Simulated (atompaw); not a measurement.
# A PAW (atompaw) potential for arsenic, from input to tests

Task: generate the file, and judge it by its logarithmic derivatives, its ghosts and its cutoff.

The numbers are computed with atompaw 4.2.0.5 (PBE, scalar-relativistic, spin-unpolarised reference atom).

### 1 Settings

Typed settings, in words:

- element: arsenic (As, Z = 33)
- type: PAW
- frozen core: [Ar]
- valence charge: 15
- reference configuration: 3d10 4s2 4p3
- partial waves: 4s (bound): rc 2.20 bohr; 4s channel at -0.45 Ry: rc 2.20 bohr; 4p (bound): rc 2.20 bohr; 4p channel at 2.1 Ry: rc 2.20 bohr; 3d (bound): rc 0.90 bohr; 3d channel at -0.05 Ry: rc 0.90 bohr
- local potential: bessel scheme, radius 1.50 bohr
- core correction: smooth core density matched at 1.30 bohr
- augmentation charge: sinc compensation charge, radius 1.95 bohr; PAW radius 2.20 bohr; waves and projectors: custom rrkj gramschmidtortho

An earlier all-electron run gives the scale for the radii.

All-electron outer shells of the reference configuration (PBE, scalar-relativistic, ld1.x):

```tsv
shell	level (eV)	outermost node (bohr)	outermost maximum (bohr)
3s	-190.31	0.25	0.52
3p	-133.68	0.22	0.52
3d	-40.65	–	0.47
4s	-14.49	0.73	1.61
4p	-5.19	0.78	2.00
```

### 2 Generation

Contents of As.input:

```
As 33
GGA-PBE scalarrelativistic loggrid 1500 logderivrange -5 5 251
4 4 3 0 0 0
4 1 3
0 0 0
c
c
c
v
c
c
v
v
2
2.20 1.95 1.50 1.30
y
-0.45
n
y
2.1
n
y
-0.05
n
custom rrkj gramschmidtortho sinc
bessel
2.20
2.20
2.20
2.20
0.90
0.90
PWSCFOUT
UPFDX 0.0125d0 UPFXMIN -7.d0 UPFZMESH 33.d0
END
```

The run is started by

```sh
$ atompaw < As.input > As.log
```

Output in the file As (summary file):

```text
 Completed calculations for As (AE)

 Exchange-correlation type: GGA, Perdew-Burke-Ernzerhof

 Radial integration grid is logarithmic 
 r0 =   2.5579037E-04 h =   8.4410822E-03   n =      1500 rmax =   8.0000000E+01

 Scalar relativistic calculation

 AEatom converged in  44 iterations
   nz     =  33.00
   delta  =       9.973323633594E-17

 All Electron Orbital energies:         
  n  l      occupancy      energy
  1  0      2.0000000E+00 -8.6136952E+02
  2  0      2.0000000E+00 -1.0927484E+02
  3  0      2.0000000E+00 -1.3987206E+01
  4  0      2.0000000E+00 -1.0653065E+00
  2  1      6.0000000E+00 -9.5816696E+01
  3  1      6.0000000E+00 -9.8251152E+00
  4  1      3.0000000E+00 -3.8182663E-01
  3  2      1.0000000E+01 -2.9873931E+00

 Total energy
   Total                    :    -4521.61307781470441

 ---
 Completed calculations for As (SC)

 Exchange-correlation type: GGA, Perdew-Burke-Ernzerhof

 Radial integration grid is logarithmic 
 r0 =   2.5579037E-04 h =   8.4410822E-03   n =      1500 rmax =   8.0000000E+01

 Scalar relativistic calculation

 SCatom converged in   2 iterations
   nz     =  33.00
   delta  =       8.498876756854E-17

 Valence Electron Orbital energies:         
  n  l      occupancy      energy
   4  0      2.0000000E+00 -1.0653065E+00
   4  1      3.0000000E+00 -3.8182663E-01
   3  2      1.0000000E+01 -2.9873931E+00

 Total energy
   Total                    :    -4521.61307781437154
   Valence                  :     -356.42937347159125

 PAW parameters: 
       lmax =            2
         rc =    2.2132330134256661     
        irc =         1075
   rc_shape =    1.9499866293751995     
    rc_vloc =    1.5009672494739563     
    rc_core =    1.3002870399511302     
   Vloc: truncated form - Vps(r)=A.sin(qr)/r for r<rc
   Projector type: RRKJ pseudization + Gram-Schmidt ortho.
   Sinc^2 compensation charge shape zeroed at   1.9500E+00

 Number of basis functions     6
 No.   n  nodes  l      Energy         Cp coeff         Occ
  1    4    3    0   -0.1065307E+01  0.1000000E+01  0.2000000E+01
  2  999    4    0   -0.4500000E+00  0.4197781E-02  0.0000000E+00
  3    4    2    1   -0.3818266E+00  0.1000000E+01  0.3000000E+01
  4  999    3    1    0.2100000E+01  0.7734623E-01  0.0000000E+00
  5    3    0    2   -0.2987393E+01  0.1000000E+01  0.1000000E+02
  6  999    1    2   -0.5000000E-01  0.7036299E-01  0.0000000E+00

 Eigenvalues of overlap operator (in the basis of projectors):
    1        3.78388003E-03
    2        4.73715003E-02
    3        5.67429871E-01
    4        2.11205167E+00
    5        2.23363885E+00
    6        2.69108703E+01

 Orbital leakage outside PAW augmentation regions
   orb  is_core?  %out_of_sphere
   1 0    T           0.00
   2 0    T           0.00
   3 0    T           0.00
   4 0    F          30.46
   2 1    T           0.00
   3 1    T           0.01
   4 1    F          56.33
   3 2    F           0.26

 Summary of PAW energies
   Total valence energy     :   -356.42938590281278
   Smooth energy            :    114.78107539041318
   One center               :   -471.21046129322593
   Smooth kinetic           :    133.25020638115379
   Vloc energy              :     -2.46444544489746
   Smooth exch-corr         :    -20.20825120061397
   One-center xc            :   -147.00328356470141
```

Wall time 4.7 s (1 thread of AMD EPYC 9R45, shared host).

Partial waves on a coarse radial grid (AE all-electron, PS pseudo):

```csv
r (bohr),3d AE,3d PS
0.085,0.1346,0.0109
0.169,0.4982,0.0792
0.254,0.8522,0.2353
0.338,1.0810,0.4610
0.423,1.1874,0.7095
0.508,1.1989,0.9135
0.592,1.1515,1.0250
0.677,1.0709,1.0365
0.762,0.9755,0.9726
0.846,0.8774,0.8776
0.931,0.7804,0.7804
1.015,0.6902,0.6902
1.100,0.6065,0.6065
1.185,0.5308,0.5308
1.269,0.4640,0.4640
1.354,0.4041,0.4041
1.438,0.3520,0.3520
1.523,0.3057,0.3057
1.608,0.2653,0.2653
1.692,0.2304,0.2304
1.777,0.1996,0.1996
1.862,0.1728,0.1728
1.946,0.1498,0.1498
2.031,0.1295,0.1295
2.115,0.1122,0.1122
2.200,0.0969,0.0969
```

### 3 Does it scatter like the atom?

Taken from the files of the generation run. The phase is arctan(r·u′/u) with u = r·R, unwrapped, with energies in Ry. A pole is an energy at which the radial function vanishes at the test radius. The pseudo phase is shifted by a multiple of π to meet the all-electron one at the reference energy. Levels narrower than the energy grid can be missing from the poles. The last column is the largest difference on the grid between −1 and +1 Ry.

```tsv
channel	radius (bohr)	reference (Ry)	poles AE	poles PS	window around the reference with phases within 0.05 rad (Ry)	largest difference near zero (rad)
s	2.21	-1.07	0.50	0.50	below 3.3	0.001
p	2.21	-0.38	1.90	1.90	the whole range	0.000
d	2.21	-2.99	-2.95, 4.33	-2.95, 4.35	the whole range	0.000
```

Phases (rad) along the scan:

```csv
E (Ry),s AE,s PS,p AE,p PS
-5.00,1.325,1.324,1.345,1.344
-4.52,1.304,1.303,1.330,1.329
-4.04,1.276,1.276,1.311,1.310
-3.56,1.238,1.238,1.287,1.287
-3.08,1.181,1.181,1.256,1.255
-2.60,1.085,1.085,1.212,1.212
-2.12,0.888,0.888,1.147,1.147
-1.64,0.348,0.348,1.037,1.037
-1.16,-0.719,-0.719,0.818,0.817
-0.68,-1.241,-1.241,0.277,0.277
-0.20,-1.437,-1.437,-0.648,-0.648
0.28,-1.538,-1.538,-1.157,-1.157
0.76,-1.604,-1.604,-1.369,-1.369
1.24,-1.655,-1.656,-1.479,-1.480
1.72,-1.700,-1.703,-1.550,-1.550
2.20,-1.746,-1.752,-1.603,-1.603
2.68,-1.798,-1.813,-1.647,-1.647
3.16,-1.864,-1.902,-1.688,-1.689
3.64,-1.959,-2.071,-1.732,-1.733
4.12,-2.116,-2.561,-1.782,-1.786
4.60,-2.423,-3.852,-1.848,-1.858
```

### 4 Plane-wave convergence, by spherical Bessel functions

This step uses the generator's waves and projectors in a separate script. Basis: spherical Bessel functions vanishing at 20 bohr, q² up to the cutoff; potential fixed at the reference.

All-electron valence levels (Ry): 4s -1.0653, 4p -0.3818, 3d -2.9874. The lowest levels of each channel (Ry) by cutoff; the last column sums, over occupied levels, occupation times the distance from the level at 400 Ry. A positive value at high cutoff is not a bound level.

```csv
cutoff (Ry),s #1,p #1,d #1,f #1,Σ f·Δε (mRy)
8,-1.0648,-0.3753,0.0584,0.1125,30479.0
15,-1.0653,-0.3817,0.0554,0.1125,30428.1
25,-1.0653,-0.3818,0.0062,0.1125,29935.8
40,-1.0653,-0.3819,-0.7994,0.1125,21880.1
55,-1.0653,-0.3819,-1.8453,0.1125,11421.5
90,-1.0653,-0.3819,-2.8728,0.1125,1145.9
120,-1.0653,-0.3819,-2.9800,0.1125,73.9
180,-1.0653,-0.3819,-2.9860,0.1125,13.8
200,-1.0653,-0.3819,-2.9869,0.1125,5.6
260,-1.0653,-0.3819,-2.9872,0.1125,1.8
300,-1.0653,-0.3819,-2.9873,0.1125,0.8
400,-1.0653,-0.3819,-2.9874,0.1125,0.0
```

The sum stays within 10 mRy from 200 Ry and within 1 mRy from 300 Ry. The sum leaves out empty levels, which can need more. Ghost test: no level below the all-electron spectrum of its channel (s, p, d, f tested).

### 5 Outcome

```
                                                quantity                     value
               cutoffs for 10 and 1 mRy, occupied levels         200 Ry and 300 Ry
                                            bound ghosts                none found
largest phase difference near zero energy, channels read                 0.001 rad
         lowest eigenvalue of the overlap (Bessel basis)                 0.390 (s)
        share of valence orbitals outside the PAW sphere  4s 30 %, 4p 56 %, 3d 0 %
                                                UPF file                   written
```

**Reading.** By its cutoff, 200 Ry for the looser tolerance, it is very hard. The slowest occupied level is 3d: taken alone it needs 200 Ry to come within 1 mRy, against 12 Ry for 4p. The Bessel-basis test finds no level below the valence levels. Near zero energy the phases of the channels with partial waves agree within 0.001 rad. These are tests on the free atom; a crystal test is still owed.
